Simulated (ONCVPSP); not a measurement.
# Pseudopotential generation for Ce: ONCV, PBE

Task: generate the file, and judge it by its errors in other configurations, its logarithmic derivatives, its ghosts and its cutoff.

Program: ONCVPSP 4.0.1. Reference atom: PBE, scalar-relativistic, spherical and spin-unpolarised. All values are calculated.

### 1 The design

Typed settings, in words:

```json
{
 "element": "cerium (Ce, Z = 58)",
 "type": "optimised norm-conserving Vanderbilt (ONCV)",
 "frozen core": "[Kr] 4d10",
 "valence charge": "12",
 "reference configuration": "4f1 5s2 5p6 5d1 6s2",
 "partial waves": "5s+6s: rc 2.40 bohr, ncon 4, nbas 9, qcut 4 1/bohr, 3 projectors, debl 1.5 Ha; 5p: rc 1.85 bohr, ncon 4, nbas 8, qcut 5 1/bohr, 2 projectors, debl 2.5 Ha; 5d: rc 2.40 bohr, ncon 3, nbas 6, qcut 3.4 1/bohr, 2 projectors, debl 2.3 Ha; 4f: rc 1.55 bohr, ncon 4, nbas 9, qcut 14.3 1/bohr, 2 projectors, debl 1.1 Ha",
 "local potential": "polynomial inside 1.45 bohr (lpopt 4, dvloc0 6 Ha)",
 "core correction": "Teter function, fcfact 2.5, rcfact 1.1"
}
```

The nodes and maxima of the atom's own shells, from an earlier all-electron run, set the scale for the radii.

All-electron outer shells of the reference configuration (PBE, scalar-relativistic, ld1.x):

```json
{"shell": "4d", "level (eV)": "-110.49", "outermost node (bohr)": "0.31", "outermost maximum (bohr)": "0.66"}
{"shell": "5s", "level (eV)": "-40.59", "outermost node (bohr)": "0.75", "outermost maximum (bohr)": "1.37"}
{"shell": "5p", "level (eV)": "-23.22", "outermost node (bohr)": "0.81", "outermost maximum (bohr)": "1.55"}
{"shell": "4f", "level (eV)": "-5.38", "outermost node (bohr)": "–", "outermost maximum (bohr)": "0.71"}
{"shell": "6s", "level (eV)": "-3.74", "outermost node (bohr)": "1.82", "outermost maximum (bohr)": "3.72"}
{"shell": "5d", "level (eV)": "-3.06", "outermost node (bohr)": "0.92", "outermost maximum (bohr)": "2.15"}
{"shell": "6p", "level (eV)": "-1.35", "outermost node (bohr)": "2.16", "outermost maximum (bohr)": "4.90"}
```

### 2 Generating the potential

Ce.dat

```
# ATOM AND REFERENCE CONFIGURATION
# atsym  z   nc   nv     iexc    psfile
  Ce 58.00    9    5        4      upf
#
#   n    l    f
    1    0    2.00
    2    0    2.00
    2    1    6.00
    3    0    2.00
    3    1    6.00
    3    2   10.00
    4    0    2.00
    4    1    6.00
    4    2   10.00
    4    3    1.00
    5    0    2.00
    5    1    6.00
    5    2    1.00
    6    0    2.00
#
# PSEUDOPOTENTIAL AND OPTIMIZATION
# lmax
    3
#
#   l,   rc,      ep,       ncon, nbas, qcut
    0    2.40    0.00    4    9    4.00
    1    1.85    0.00    4    8    5.00
    2    2.40    0.00    3    6    3.40
    3    1.55    0.00    4    9   14.30
#
# LOCAL POTENTIAL
# lloc, lpopt,  rc(5),   dvloc0
    4    4    1.45    6.00
#
# VANDERBILT-KLEINMAN-BYLANDER PROJECTORs
# l, nproj, debl
    0    3    1.50
    1    2    2.50
    2    2    2.30
    3    2    1.10
#
# MODEL CORE CHARGE
# icmod, fcfact, rcfact
    3    2.50    1.10
#
# LOG DERIVATIVE ANALYSIS
# epsh1, epsh2, depsh
   -3.00    5.00    0.02
#
# OUTPUT GRID
# rlmax, drl
    6.00    0.01
#
# TEST CONFIGURATIONS
# ncnf
    4
# nvcnf
#   n    l    f
    5
    4    3    1.00
    5    0    2.00
    5    1    6.00
    5    2    1.00
    6    0    1.00
#
    5
    4    3    1.00
    5    0    2.00
    5    1    6.00
    5    2    1.00
    6    0    0.00
#
    5
    4    3    1.00
    5    0    2.00
    5    1    6.00
    5    2    0.00
    6    0    0.00
#
    5
    4    3    0.00
    5    0    2.00
    5    1    6.00
    5    2    2.00
    6    0    1.00
#
```

The run is started by

```sh
$ oncvpsp.x < Ce.dat > Ce.out
```

What the program wrote to Ce.out (without the consistency checks and plot data):

```text
ONCVPSP  (Optimized Norm-Conservinng Vanderbilt PSeudopotential)
scalar-relativistic version 4.0.1

#   n    l    f        energy (Ha)
    1    0    2.00    -1.4799411E+03
    2    0    2.00    -2.3695921E+02
    2    1    6.00    -2.1221216E+02
    3    0    2.00    -5.1025506E+01
    3    1    6.00    -4.3156225E+01
    3    2   10.00    -3.1981862E+01
    4    0    2.00    -1.0324820E+01
    4    1    6.00    -7.7563172E+00
    4    2   10.00    -4.0602388E+00
    4    3    1.00    -1.9776557E-01
    5    0    2.00    -1.4916576E+00
    5    1    6.00    -8.5351103E-01
    5    2    1.00    -1.1241853E-01
    6    0    2.00    -1.3761889E-01

Reference configufation results
  iterations    29
  all-electron total energy (Ha)   -8.86045642D+03

Begin loop to  construct optimized pseudo wave functions
and semi-local pseudopoentials for all angular momenta

   Wellstate for l =  0  n =  7
     eigenvalue =   1.3624
     asymptotic potential =   1.8624
     half-point radius =  3.9692

Calculating optimized projector #   1

 for l=   0

    Fraction of norm inside rc  0.946391
    Optimizing pswf for qcut=   4.01 a_B^-1,  ecut=   8.03 Ha
    Residual kinetic energy error=  1.46D-04 Ha

    Energy error per electron        Cutoff
         Ha          eV             Ha
         0.01000     0.27211        3.43
         0.00100     0.02721        6.46
         0.00010     0.00272       10.45
         0.00001     0.00027       39.89

Calculating optimized projector #   2

 for l=   0

    Fraction of norm inside rc  0.064142
    Optimizing pswf for qcut=   4.01 a_B^-1,  ecut=   8.03 Ha
    Residual kinetic energy error=  1.29D-04 Ha

    Energy error per electron        Cutoff
         Ha          eV             Ha
         0.01000     0.27211        1.92
         0.00100     0.02721        6.18
         0.00010     0.00272        8.68
         0.00001     0.00027       30.14

Calculating optimized projector #   3

 for l=   0

    Fraction of norm inside rc  0.211608
    Optimizing pswf for qcut=   4.01 a_B^-1,  ecut=   8.03 Ha
    Residual kinetic energy error=  1.53D-03 Ha

    Energy error per electron        Cutoff
         Ha          eV             Ha
         0.01000     0.27211        6.38
         0.00100     0.02721        8.64
         0.00010     0.00272       18.90
         0.00001     0.00027       37.93

   Wellstate for l =  1  n =  7
     eigenvalue =   1.6465
     asymptotic potential =   2.1465
     half-point radius =  4.0094

Calculating optimized projector #   1

 for l=   1

    Fraction of norm inside rc  0.610054
    Optimizing pswf for qcut=   5.00 a_B^-1,  ecut=  12.52 Ha
    Residual kinetic energy error=  9.04D-04 Ha

    Energy error per electron        Cutoff
         Ha          eV             Ha
         0.01000     0.27211        8.28
         0.00100     0.02721       12.34
         0.00010     0.00272       50.42
         0.00001     0.00027       61.60

Calculating optimized projector #   2

 for l=   1

    Fraction of norm inside rc  0.087634
    Optimizing pswf for qcut=   5.00 a_B^-1,  ecut=  12.52 Ha
    Residual kinetic energy error=  1.78D-03 Ha

    Energy error per electron        Cutoff
         Ha          eV             Ha
         0.01000     0.27211        8.98
         0.00100     0.02721       13.79
         0.00010     0.00272       35.14
         0.00001     0.00027       63.19

   Wellstate for l =  2  n =  7
     eigenvalue =   2.1876
     asymptotic potential =   2.6876
     half-point radius =  4.1444

Calculating optimized projector #   1

 for l=   2

    Fraction of norm inside rc  0.398672
    Optimizing pswf for qcut=   3.40 a_B^-1,  ecut=   5.77 Ha
    Residual kinetic energy error=  1.21D-03 Ha

    Energy error per electron        Cutoff
         Ha          eV             Ha
         0.01000     0.27211        4.29
         0.00100     0.02721        5.91
         0.00010     0.00272       16.20
         0.00001     0.00027       23.85

Calculating optimized projector #   2

 for l=   2

    Fraction of norm inside rc  0.165634
    Optimizing pswf for qcut=   3.40 a_B^-1,  ecut=   5.77 Ha
    Residual kinetic energy error=  2.00D-02 Ha

    Energy error per electron        Cutoff
         Ha          eV             Ha
         0.01000     0.27211        6.17
         0.00100     0.02721        7.70
         0.00010     0.00272       16.21
         0.00001     0.00027       24.91

   Wellstate for l =  3  n =  5
     eigenvalue =   0.9022
     asymptotic potential =   1.4022
     half-point radius =  3.5101

Calculating optimized projector #   1

 for l=   3

    Fraction of norm inside rc  0.815078
    Optimizing pswf for qcut=  14.29 a_B^-1,  ecut= 102.14 Ha
    Residual kinetic energy error=  4.53D-07 Ha

    Energy error per electron        Cutoff
         Ha          eV             Ha
         0.01000     0.27211       57.88
         0.00100     0.02721       68.02
         0.00010     0.00272       76.50
         0.00001     0.00027       83.83

Calculating optimized projector #   2

 for l=   3

    Fraction of norm inside rc  0.110472
    Optimizing pswf for qcut=  14.29 a_B^-1,  ecut= 102.14 Ha
    Residual kinetic energy error=  1.64D-09 Ha

    Energy error per electron        Cutoff
         Ha          eV             Ha
         0.01000     0.27211       54.10
         0.00100     0.02721       65.76
         0.00010     0.00272       75.27
         0.00001     0.00027       83.08

Construct Vanderbilt / Kleinmman-Bylander projectors

B matrix Hermiticity error, ll=   0
   1   2    9.2434E-05
   1   3   -3.0773E-04
   2   3    6.2218E-05

  Orthonormal projector coefficients  1.9970E+02  2.3555E+00  1.3096E+00

B matrix Hermiticity error, ll=   1
   1   2   -2.4808E-04

  Orthonormal projector coefficients  2.7016E+00  1.0961E+00

B matrix Hermiticity error, ll=   2
   1   2   -1.3523E-04

  Orthonormal projector coefficients  1.3998E+00  5.6643E-01

B matrix Hermiticity error, ll=   3
   1   2    1.8527E-04

  Orthonormal projector coefficients -2.2347E+01 -6.5275E+00

Model core correction analysis
  based on d2Exc/dn_idn_j

d2excae - all-electron derivatives

   -1.851062D-02   -1.402508D-02   -1.088367D-02   -4.408601D-03
   -1.585221D-03
   -1.402470D-02   -2.637007D-02   -2.298185D-02   -9.152915D-03
   -1.669539D-03
   -1.088336D-02   -2.298185D-02   -2.296350D-02   -1.271378D-02
   -2.591705D-03
   -4.408390D-03   -9.152708D-03   -1.271365D-02   -1.752935D-02
   -1.344632D-02
   -1.584970D-03   -1.669175D-03   -2.590917D-03   -1.344251D-02
   -2.373447D-02

d2excps - pseudofunction derivatives with no core correction

   -8.133699D-02   -3.785819D-02   -1.961249D-02   -5.704621D-03
   -3.792027D-03
   -3.786639D-02   -3.351818D-02   -2.407329D-02   -9.328532D-03
   -2.589286D-03
   -1.962065D-02   -2.407358D-02   -2.463861D-02   -1.316861D-02
   -2.745507D-03
   -5.705871D-03   -9.328371D-03   -1.316848D-02   -1.764360D-02
   -1.349849D-02
   -3.793028D-03   -2.589083D-03   -2.744723D-03   -1.349470D-02
   -2.383103D-02

rms 2nd derivative error    1.457088E-02

rmatch, rhocmatch    1.1656    3.8688

Teter function model core charge with specified parameters

d2excps - pseudofunction derivatives with core correction

   -5.801650D-02   -3.003923D-02   -1.632197D-02   -5.162798D-03
   -3.079057D-03
   -3.004454D-02   -2.766534D-02   -2.295584D-02   -9.187019D-03
   -1.977833D-03
   -1.632472D-02   -2.295574D-02   -2.439734D-02   -1.319158D-02
   -2.621290D-03
   -5.163104D-03   -9.186803D-03   -1.319149D-02   -1.767705D-02
   -1.347644D-02
   -3.079355D-03   -1.977507D-03   -2.620504D-03   -1.347264D-02
   -2.376831D-02

rms 2nd derivative error    9.258510E-03

Pseudoatom total energy  -38.888042

Diagnostic tests using Vanderbilt-Kleinman-Bylander pseudopotentials
  1 or more projectors used as specified by nproj input data

   l    rcore       rmatch      e in        delta e   norm test  slope test

   0   2.4038624   2.4768488  -1.4916576   0.0000007   1.0001077   1.0001031
   0   2.4038624   2.4768488  -0.1376189   0.0000012   1.0000224   1.0000186
   0   2.4038624   2.4768488   1.3623811   0.0000169   1.0001886   1.0001886

   1   1.8586449   1.9150774  -0.8535110  -0.0000055   1.0000805   1.0000980
   1   1.8586449   1.9150774   1.6464890   0.0000150   1.0003323   1.0003323

   2   2.4038624   2.4768488  -0.1124185  -0.0000116   1.0000075   0.9997630
   2   2.4038624   2.4768488   2.1875815   0.0000686   1.0001780   1.0001780

   3   1.5533060   1.6004677  -0.1977656   0.0000030   1.0001910   1.0001816
   3   1.5533060   1.6004677   0.9022344   0.0000137   1.0003159   1.0003159

 Testing for bound ghosts
   n   l    E NL Schr. Eq   E Basis Diag.   E Cutoff

   1   0       -1.491657       -1.491655     77.81
   2   0       -0.137618       -0.115650     77.81

   2   1       -0.853516       -0.853253     87.48

   3   2       -0.112430       -0.107500     31.70

   4   3       -0.197763       -0.196032    204.65

 Testing for highly-localized positive-energy ghosts
       l    <radius>/rc     E Basis Diag.   E Cutoff

       0        0.865343        8.957642     77.81  WARNING - GHOST(+)

       0        0.613726       19.171081     77.81  WARNING - GHOST(+)

       0        0.375095       36.369741     77.81  WARNING - GHOST(+)

       0        0.570414      229.101656     77.81  WARNING - GHOST(+)

Test configuration 0

   n   l     f        eae           eps        diff
   1   0  2.0000-1479.94110866
   2   0  2.0000 -236.95921040
   2   1  6.0000 -212.21215917
   3   0  2.0000  -51.02550606
   3   1  6.0000  -43.15622483
   3   2 10.0000  -31.98186178
   4   0  2.0000  -10.32482030
   4   1  6.0000   -7.75631720
   4   2 10.0000   -4.06023881
   4   3  1.0000   -0.19776557   -0.19776259    2.98D-06
   5   0  2.0000   -1.49165757   -1.49165688    6.84D-07
   5   1  6.0000   -0.85351103   -0.85351650   -5.47D-06
   5   2  1.0000   -0.11241853   -0.11243017   -1.16D-05
   6   0  2.0000   -0.13761889   -0.13761773    1.16D-06

    Total energies and differences
      AE_ref= -8.86045642D+03  AE_tst= -8.86045642D+03  dif=  0.00D+00
      PS_ref= -3.88880421D+01  PS_tst= -3.88880421D+01  dif=  3.55D-14
      PSP excitation error= -3.55D-14

Test configuration 1

   n   l     f        eae           eps        diff
   1   0  2.0000-1480.16007880
   2   0  2.0000 -237.17727305
   2   1  6.0000 -212.43027002
   3   0  2.0000  -51.24341272
   3   1  6.0000  -43.37413539
   3   2 10.0000  -32.19975493
   4   0  2.0000  -10.54259113
   4   1  6.0000   -7.97405561
   4   2 10.0000   -4.27786647
   4   3  1.0000   -0.41470364   -0.41615676   -1.45D-03
   5   0  2.0000   -1.70862914   -1.70939918   -7.70D-04
   5   1  6.0000   -1.06993806   -1.07000276   -6.47D-05
   5   2  1.0000   -0.31469321   -0.31456861    1.25D-04
   6   0  1.0000   -0.31201117   -0.31208714   -7.60D-05

    Total energies and differences
      AE_ref= -8.86045642D+03  AE_tst= -8.86023334D+03  dif=  2.23D-01
      PS_ref= -3.88880421D+01  PS_tst= -3.86648847D+01  dif=  2.23D-01
      PSP excitation error= -7.32D-05

Test configuration 2

   n   l     f        eae           eps        diff
   1   0  2.0000-1480.41747061
   2   0  2.0000 -237.43339831
   2   1  6.0000 -212.68646148
   3   0  2.0000  -51.49912321
   3   1  6.0000  -43.62985240
   3   2 10.0000  -32.45548012
   4   0  2.0000  -10.79787533
   4   1  6.0000   -8.22927087
   4   2 10.0000   -4.53288251
   4   3  1.0000   -0.66805954   -0.67187172   -3.81D-03
   5   0  2.0000   -1.96141576   -1.96348570   -2.07D-03
   5   1  6.0000   -1.32058656   -1.32082077   -2.34D-04
   5   2  1.0000   -0.54588356   -0.54556495    3.19D-04

    Total energies and differences
      AE_ref= -8.86045642D+03  AE_tst= -8.85982612D+03  dif=  6.30D-01
      PS_ref= -3.88880421D+01  PS_tst= -3.82574286D+01  dif=  6.31D-01
      PSP excitation error= -3.12D-04

Test configuration 3

   n   l     f        eae           eps        diff
   1   0  2.0000-1480.81149717
   2   0  2.0000 -237.83077466
   2   1  6.0000 -213.08373478
   3   0  2.0000  -51.89343533
   3   1  6.0000  -44.02418306
   3   2 10.0000  -32.85042818
   4   0  2.0000  -11.18922491
   4   1  6.0000   -8.62048481
   4   2 10.0000   -4.92396187
   4   3  1.0000   -1.05268605   -1.05235048    3.36D-04
   5   0  2.0000   -2.33978250   -2.34027278   -4.90D-04
   5   1  6.0000   -1.68760204   -1.68743462    1.67D-04

    Total energies and differences
      AE_ref= -8.86045642D+03  AE_tst= -8.85912132D+03  dif=  1.34D+00
      PS_ref= -3.88880421D+01  PS_tst= -3.75528908D+01  dif=  1.34D+00
      PSP excitation error= -5.46D-05

Test configuration 4

   n   l     f        eae           eps        diff
   1   0  2.0000-1480.43234002
   2   0  2.0000 -237.47695807
   2   1  6.0000 -212.72520235
   3   0  2.0000  -51.59104607
   3   1  6.0000  -43.72069508
   3   2 10.0000  -32.54181751
   4   0  2.0000  -10.85596085
   4   1  6.0000   -8.27774614
   4   2 10.0000   -4.56390788
   5   0  2.0000   -1.83541777   -1.85983682   -2.44D-02
   5   1  6.0000   -1.17010640   -1.16964468    4.62D-04
   5   2  2.0000   -0.36146442   -0.35752881    3.94D-03
   6   0  1.0000   -0.32879093   -0.33149166   -2.70D-03

    Total energies and differences
      AE_ref= -8.86045642D+03  AE_tst= -8.86004390D+03  dif=  4.13D-01
      PS_ref= -3.88880421D+01  PS_tst= -3.84790506D+01  dif=  4.09D-01
      PSP excitation error=  3.53D-03
```

It took 5.7 s on 1 thread of AMD EPYC 9R45, shared host.

All-electron and pseudo partial waves u(r) = r·R(r), from the program's wave files:

| r (bohr) | 4f AE | 4f PS | 5p AE | 5p PS |
| --- | --- | --- | --- | --- |
| 0.120 | 0.0684 | 0.0051 | 0.0724 | 0.0086 |
| 0.240 | 0.3334 | 0.0686 | 0.2538 | 0.0338 |
| 0.360 | 0.6230 | 0.2666 | -0.1557 | 0.0754 |
| 0.480 | 0.8257 | 0.5831 | -0.4323 | 0.1345 |
| 0.600 | 0.9277 | 0.8940 | -0.4122 | 0.2125 |
| 0.720 | 0.9516 | 1.0695 | -0.1995 | 0.3080 |
| 0.840 | 0.9269 | 1.0772 | 0.0793 | 0.4148 |
| 0.960 | 0.8761 | 0.9798 | 0.3449 | 0.5245 |
| 1.080 | 0.8134 | 0.8598 | 0.5607 | 0.6295 |
| 1.200 | 0.7473 | 0.7603 | 0.7169 | 0.7243 |
| 1.320 | 0.6819 | 0.6838 | 0.8162 | 0.8019 |
| 1.440 | 0.6194 | 0.6194 | 0.8671 | 0.8540 |
| 1.560 | 0.5606 | 0.5605 | 0.8794 | 0.8738 |
| 1.680 | 0.5062 | 0.5061 | 0.8629 | 0.8620 |
| 1.800 | 0.4562 | 0.4561 | 0.8263 | 0.8262 |
| 1.920 | 0.4106 | 0.4105 | 0.7765 | 0.7764 |
| 2.040 | 0.3694 | 0.3694 | 0.7191 | 0.7190 |
| 2.160 | 0.3323 | 0.3322 | 0.6583 | 0.6582 |
| 2.280 | 0.2990 | 0.2989 | 0.5970 | 0.5970 |
| 2.400 | 0.2691 | 0.2691 | 0.5374 | 0.5373 |
| 2.520 | 0.2425 | 0.2424 | 0.4807 | 0.4807 |
| 2.640 | 0.2186 | 0.2186 | 0.4279 | 0.4279 |
| 2.760 | 0.1974 | 0.1973 | 0.3793 | 0.3792 |
| 2.880 | 0.1784 | 0.1784 | 0.3350 | 0.3350 |
| 3.000 | 0.1614 | 0.1614 | 0.2951 | 0.2950 |
| 3.120 | 0.1463 | 0.1463 | 0.2593 | 0.2592 |

Densities times 4π (e/bohr³); a dash where the program caps the true core:

| r (bohr) | pseudo valence | true core | model core |
| --- | --- | --- | --- |
| 0.120 | 1.715 | – | 9.407 |
| 0.360 | 2.48 | – | 7.524 |
| 0.600 | 4.57 | – | 4.765 |
| 0.840 | 4.559 | – | 2.336 |
| 1.080 | 3.904 | 6.804 | 0.8477 |
| 1.320 | 3.438 | 1.388 | 0.2089 |
| 1.560 | 2.685 | 0.2812 | 0.02843 |
| 1.800 | 1.767 | 0.05758 | 0.0009023 |
| 2.040 | 1.053 | 0.01199 | 0.000145 |
| 2.280 | 0.6075 | 0.002535 | 0.0001183 |
| 2.520 | 0.3592 | 0.0005435 | 1.77e-06 |
| 2.760 | 0.2253 | 0.000118 | 8.728e-06 |
| 3.000 | 0.152 | 2.591e-05 | 3.677e-06 |

### 3 Transferability, from the output's test configurations

Energies count from the reference configuration 4f1 5s2 5p6 5d1 6s2; the error is all-electron less pseudo.

```tsv
valence configuration	charge	ΔE all-electron (eV)	error AE − PS (meV)
4f1 5s2 5p6 5d1 6s1	+1	6.070	-2.0
4f1 5s2 5p6 5d1 6s0	+2	17.151	-8.5
4f1 5s2 5p6 5d0 6s0	+3	36.330	-1.5
4f0 5s2 5p6 5d2 6s1	+1	11.225	+96
```

### 4 Scattering by logarithmic derivatives

Taken from the files of the generation run. The phase is arctan(r·R′/R) of the radial function R, unwrapped, with energies in Ha. A pole is an energy at which the radial function vanishes at the test radius. The pseudo phase is shifted by a multiple of π to meet the all-electron one at the reference energy. Levels narrower than the energy grid can be missing from the poles. The last column is the largest difference on the grid between −0.5 and +0.5 Ha.

```tsv
channel	radius (bohr)	reference (Ha)	poles AE	poles PS	window around the reference with phases within 0.05 rad (Ha)	largest difference near zero (rad)
s	2.43	-0.14	-1.27, 3.23	-1.27, 3.25	the whole range	0.000
p	1.88	-0.85	0.76	0.76	below 3.8	0.000
d	2.43	-0.11	0.87	0.87	the whole range	0.000
f	1.57	-0.20	0.33	0.33	the whole range	0.000
```

Phases (rad) along the scan:

| E (Ha) | d AE | d PS | f AE | f PS |
| --- | --- | --- | --- | --- |
| -2.98 | 1.354 | 1.353 | 1.222 | 1.222 |
| -2.54 | 1.327 | 1.327 | 1.179 | 1.179 |
| -2.10 | 1.289 | 1.289 | 1.116 | 1.116 |
| -1.66 | 1.229 | 1.229 | 1.011 | 1.012 |
| -1.22 | 1.116 | 1.116 | 0.798 | 0.799 |
| -0.78 | 0.821 | 0.821 | 0.195 | 0.196 |
| -0.34 | -0.293 | -0.294 | -0.939 | -0.939 |
| 0.10 | -1.220 | -1.220 | -1.442 | -1.442 |
| 0.54 | -1.474 | -1.474 | -1.656 | -1.656 |
| 0.98 | -1.598 | -1.598 | -1.806 | -1.805 |
| 1.42 | -1.700 | -1.700 | -1.960 | -1.960 |
| 1.86 | -1.834 | -1.834 | -2.180 | -2.179 |
| 2.30 | -2.151 | -2.151 | -2.575 | -2.569 |
| 2.74 | -3.418 | -3.423 | -3.244 | -3.228 |
| 3.18 | -4.277 | -4.281 | -3.851 | -3.833 |
| 3.62 | -4.488 | -4.492 | -4.175 | -4.161 |
| 4.06 | -4.580 | -4.584 | -4.348 | -4.335 |
| 4.50 | -4.634 | -4.639 | -4.452 | -4.440 |
| 4.94 | -4.672 | -4.678 | -4.522 | -4.510 |

### 5 Plane-wave cutoff and ghosts

From the same output: the cutoffs (Ha) at which the residual kinetic energy of the hardest occupied pseudo-wave falls to 1 and 0.1 mHa per electron are 68 Ha and 76 Ha.

The program's own ghost test: no bound ghost flagged; GHOST(+) flagged for s at 243.7 eV, s at 521.7 eV, s at 989.7 eV, s at 6234.2 eV.

Cutoff (Ha) at which the first wave of each channel reaches a given error (Ha per electron):

| error | s | p | d | f |
| --- | --- | --- | --- | --- |
| 1.0e-02 | 3.4 | 8.3 | 4.3 | 57.9 |
| 3.2e-03 | 5.3 | 10.4 | 5.1 | 63.0 |
| 1.0e-03 | 6.5 | 12.3 | 5.9 | 68.0 |
| 3.2e-04 | 7.4 | 23.5 | 8.3 | 72.6 |
| 1.0e-04 | 10.5 | 50.4 | 16.2 | 76.5 |
| 3.2e-05 | 27.9 | 56.9 | 20.9 | 80.1 |
| 1.0e-05 | 39.9 | 61.6 | 23.8 | 83.8 |

### 6 What came out

| quantity | value |
| --- | --- |
| cutoffs for 1 and 0.1 mHa per electron, occupied waves | 68 Ha and 76 Ha |
| bound ghosts | none found |
| GHOST(+) flags | s at 244 eV, s at 522 eV, s at 990 eV (1 near or above the test basis's cutoff) |
| largest test error (AE − PS) | +96 meV, for 4f0 5s2 5p6 5d2 6s1 |
| largest phase difference near zero energy, channels read | 0.000 rad |
| rms error of d²Exc/dn², without and with the model core | 14.57 and 9.26 mHa |

In words: The worst unpolarised test, 4f0 5s2 5p6 5d2 6s1, is off by 96 meV on 11.2 eV; by total energies transferability rates as fair. It counts as very hard, with 68 Ha needed at the looser tolerance. At the looser tolerance the 4f wave is the slowest; 5p needs 12 Ha. No bound ghost shows below the valence levels. Near zero energy the phases of the channels with partial waves agree within 0.001 rad. The program also flags highly localised states, GHOST(+) (s). These are tests on the free atom; a crystal test is still owed.
